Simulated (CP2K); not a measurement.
# AlBrF2 (SMILES [F][Al]([F])[Br]) at PM6

Aim: the vertical ionisation energy of AlBrF2 at PM6, from 2 runs. 

Program for the calculation: CP2K 2026.2.

3 further runs of the same task are left out: 1 that didn't finish, 2 set aside as unsound or not needed.

## Step 1: The structure to begin with

The species is AlBrF2 (4 atoms), meant as a singlet with charge 0. As SMILES, `[F][Al]([F])[Br]`. Geometry: relaxed at PBE0-D4/def2-TZVP.

Bond lengths: F1–Al2 1.631 Å, Al2–F3 1.631 Å, Al2–Br4 2.216 Å. Angles: F1–Al2–F3 118.9°, F1–Al2–Br4 120.6°, F3–Al2–Br4 120.6°.

## Step 2: Energy and forces at PM6

calc.inp reads:

```
&GLOBAL
 PROJECT calc
 RUN_TYPE ENERGY_FORCE
 PRINT_LEVEL MEDIUM
&END

&FORCE_EVAL
 METHOD Quickstep
 &DFT
  CHARGE 0
  MULTIPLICITY 1
  &QS
   METHOD PM6
   EPS_DEFAULT 1.0E-10
   &SE
    &COULOMB
     CUTOFF [angstrom] 50
     RC_RANGE [angstrom] 0
    &END
    &EXCHANGE
     CUTOFF [angstrom] 50
     RC_RANGE [angstrom] 0
    &END
   &END
  &END
  &POISSON
   PERIODIC NONE
   POISSON_SOLVER ANALYTIC
  &END
  &SCF
   SCF_GUESS ATOMIC
   EPS_SCF 1.0E-06
   MAX_SCF 30
   &OT ON
    MINIMIZER DIIS
    PRECONDITIONER FULL_ALL
   &END
   &OUTER_SCF
    EPS_SCF 1.0E-06
    MAX_SCF 5
   &END
  &END
  &PRINT
   &MOMENTS
    PERIODIC F
    REFERENCE COM
    MAX_MOMENT 1
   &END
   &MO_CUBES
    NLUMO 3
    NHOMO -1
    WRITE_CUBE F
   &END
   &HIRSHFELD OFF
   &END
  &END
 &END
 &SUBSYS
  &CELL
   ABC [angstrom] 18.5 18.8 18.2
   PERIODIC NONE
  &END
  &COORD
   F      1.105700     0.605500     1.150400
   Al     0.107900    -0.091400     0.063900
   F      0.228300    -1.696800    -0.200400
   Br    -1.386300     1.122300    -1.034100
  &END
  &TOPOLOGY
   &CENTER_COORDINATES
   &END
  &END
 &END
 &PRINT
  &FORCES ON
  &END
 &END
&END
```

The run is started by

```console
$ OMP_NUM_THREADS=1 cp2k.psmp -i calc.inp -o calc.out
```

Standard output:

```text
CP2K| version string:                                       CP2K version 2026.2
[...]
 GLOBAL| Method name                                                        CP2K
[...]
 GLOBAL| Run type                                                   ENERGY_FORCE
[...]
                             - Atoms:                                          4
[...]
                             - Spherical basis functions:                     26
[...]
 Number of electrons:                                                         24
[...]
     1 OT DIIS     0.15E+00    0.0     0.23581472       -42.4894714563 -4.25E+01
[...]
     3 OT DIIS     0.15E+00    0.0     0.00000029       -45.1069447772 -6.41E-11
  *** SCF run converged in     3 steps ***
  Core-core repulsion energy [eV]:                            995.23538871249093
  Core Hamiltonian energy [eV]:                             -2066.32505274173764
  Two-electron integral energy [eV]:                         -312.66544980170681
  Electronic energy [eV]:                                   -2222.65777764259110
  Total energy [eV]:                                        -1227.42238893010017
  Atomic reference energy [eV]:                              1217.58296415673567
  Heat of formation [kcal/mol]:                              -226.90254360198873
[...]
 SE_DIPOLE| Moment [Debye]          0.50999513      -0.41468114       0.37599947
 SE_DIPOLE| Derivative [a.u.]       0.00000000       0.00000000       0.00000000
 *** WARNING in qs_scf_post_se.F:140 :: Printing of MO cube files not ***
 *** implemented for Semi-Empirical method.                           ***
 ENERGY| Total FORCE_EVAL ( QS ) energy [hartree]            -45.106944777250924
 FORCES| Atomic forces [hartree/bohr]
 FORCES|   Atom     x               y               z               |f|
 FORCES|      1 -4.64172735E-03 -4.38706075E-03 -5.32864317E-03   8.31783463E-03
 FORCES|      2  1.43786106E-03 -1.15849702E-03  1.07826511E-03   2.13827394E-03
 FORCES|      3  1.09384014E-04  8.05708778E-03  1.98061575E-03   8.29767842E-03
 FORCES|      4  3.09448227E-03 -2.51153001E-03  2.26976232E-03   4.58643919E-03
 FORCES| Sum     2.77555756E-17  6.66133815E-16 -2.77555756E-17
 FORCES| Total atomic force                                       6.67289295E-16
[...]
```

Wall time 0.5 s (1 thread of Arm Neoverse V1, shared host).

## Step 3: The doublet cation, same level

molecule.inp reads:

```
&GLOBAL
    PROJECT molecule
    RUN_TYPE ENERGY_FORCE
    PRINT_LEVEL MEDIUM
&END
&FORCE_EVAL
    METHOD QS
    &DFT
        CHARGE 1
        MULTIPLICITY 2
        UNRESTRICTED_KOHN_SHAM T
        &QS
            METHOD PM6
            EPS_DEFAULT 1.0E-10
            &SE
                &COULOMB
                    CUTOFF [angstrom] 50
                    RC_RANGE [angstrom] 0
                &END
                &EXCHANGE
                    CUTOFF [angstrom] 50
                    RC_RANGE [angstrom] 0
                &END
            &END
        &END
        &POISSON
            PERIODIC NONE
            POISSON_SOLVER ANALYTIC
        &END
        ! SCF settings
        &SCF
            SCF_GUESS ATOMIC
            EPS_SCF 1.0E-06
            MAX_SCF 100
            ADDED_MOS 2
            &DIAGONALIZATION
                ALGORITHM STANDARD
            &END
            &MIXING
                METHOD DIRECT_P_MIXING
                ALPHA 0.4
            &END
        &END
        &PRINT
            &MOMENTS
                PERIODIC F
                REFERENCE COM
                MAX_MOMENT 1
            &END
            &MO ON
                ENERGIES T
                OCCUPATION_NUMBERS T
                NDIGITS 6
                &EACH
                    QS_SCF 0
                &END
                ADD_LAST NUMERIC
            &END
            &HIRSHFELD OFF
            &END
        &END
    &END
    ! atoms, cell and kinds
    &SUBSYS
        &CELL
            ABC 18.5 18.8 18.2
            PERIODIC NONE
        &END
        &COORD
            F      1.105700     0.605500     1.150400
            Al     0.107900    -0.091400     0.063900
            F      0.228300    -1.696800    -0.200400
            Br    -1.386300     1.122300    -1.034100
        &END
        &TOPOLOGY
            &CENTER_COORDINATES
            &END
        &END
    &END
    &PRINT
        &FORCES ON
        &END
    &END
&END
```

The run is started by

```console
$ OMP_NUM_THREADS=1 cp2k.psmp molecule.inp > molecule.out
```

Standard output:

```text
CP2K| version string:                                       CP2K version 2026.2
[...]
 GLOBAL| Method name                                                        CP2K
[...]
 GLOBAL| Run type                                                   ENERGY_FORCE
[...]
                             - Atoms:                                          4
[...]
                             - Spherical basis functions:                     26
[...]
 Number of electrons:                                                         12
[...]
     1 P_Mix/Diag. 0.40E+00    0.0     0.67588941       -43.3780147788 -4.34E+01
[...]
    15 DIIS/Diag.  0.20E-06    0.0     0.00000040       -44.7005797813 -1.94E-11
  *** SCF run converged in    15 steps ***
  Core-core repulsion energy [eV]:                            995.23538871249093
  Core Hamiltonian energy [eV]:                             -2012.70918922737201
  Two-electron integral energy [eV]:                         -397.78166904891037
  Electronic energy [eV]:                                   -2211.60002375182739
  Total energy [eV]:                                        -1216.36463503933624
  Atomic reference energy [eV]:                              1217.58296415673567
  Heat of formation [kcal/mol]:                                28.09533911277040
[...]
 SE_DIPOLE| Moment [Debye]          2.74947664      -2.23387899       2.02189186
 SE_DIPOLE| Derivative [a.u.]       0.00000000       0.00000000       0.00000000
 ENERGY| Total FORCE_EVAL ( QS ) energy [hartree]            -44.700579781293008
 FORCES| Atomic forces [hartree/bohr]
 FORCES|   Atom     x               y               z               |f|
 FORCES|      1 -2.03754362E-02 -3.26280498E-03 -1.96228502E-02   2.84756132E-02
 FORCES|      2  5.84904153E-02 -4.75025397E-02  4.30058247E-02   8.67589817E-02
 FORCES|      3 -8.83941450E-03  2.69841507E-02 -1.86810614E-03   2.84564484E-02
 FORCES|      4 -2.92755646E-02  2.37811940E-02 -2.15148684E-02   4.34222689E-02
 FORCES| Sum    -2.56739074E-16 -8.60422844E-16 -2.77555756E-17
 FORCES| Total atomic force                                       8.98338909E-16
[...]
```

It took 0.28 s on 1 thread of Arm Neoverse V1, shared host.

## Step 4: Outcome

At PM6:

| quantity | value |
| --- | --- |
| singlet AlBrF2: total energy | -45.10694 Eh |
| singlet AlBrF2: dipole moment | 0.76 D |
| singlet AlBrF2: heat of formation | -226.9 kcal/mol |
| singlet AlBrF2: largest force on an atom | 0.428 eV/Å |
| doublet cation: total energy | -44.70058 Eh |
| doublet cation: HOMO energy (highest over α and β) | -18.57 eV |
| doublet cation: LUMO energy (lowest over α and β) | -10.68 eV |
| doublet cation: heat of formation at this unrelaxed shape | 28.1 kcal/mol |
| doublet cation: largest force on an atom | 4.461 eV/Å |
| vertical ionisation energy (to the doublet cation) | 11.058 eV |

The vertical ionisation energy comes to 11.06 eV (255 kcal/mol). The largest force (singlet AlBrF2) is 0.43 eV/Å: the shape isn't a stationary point for this species at this level.
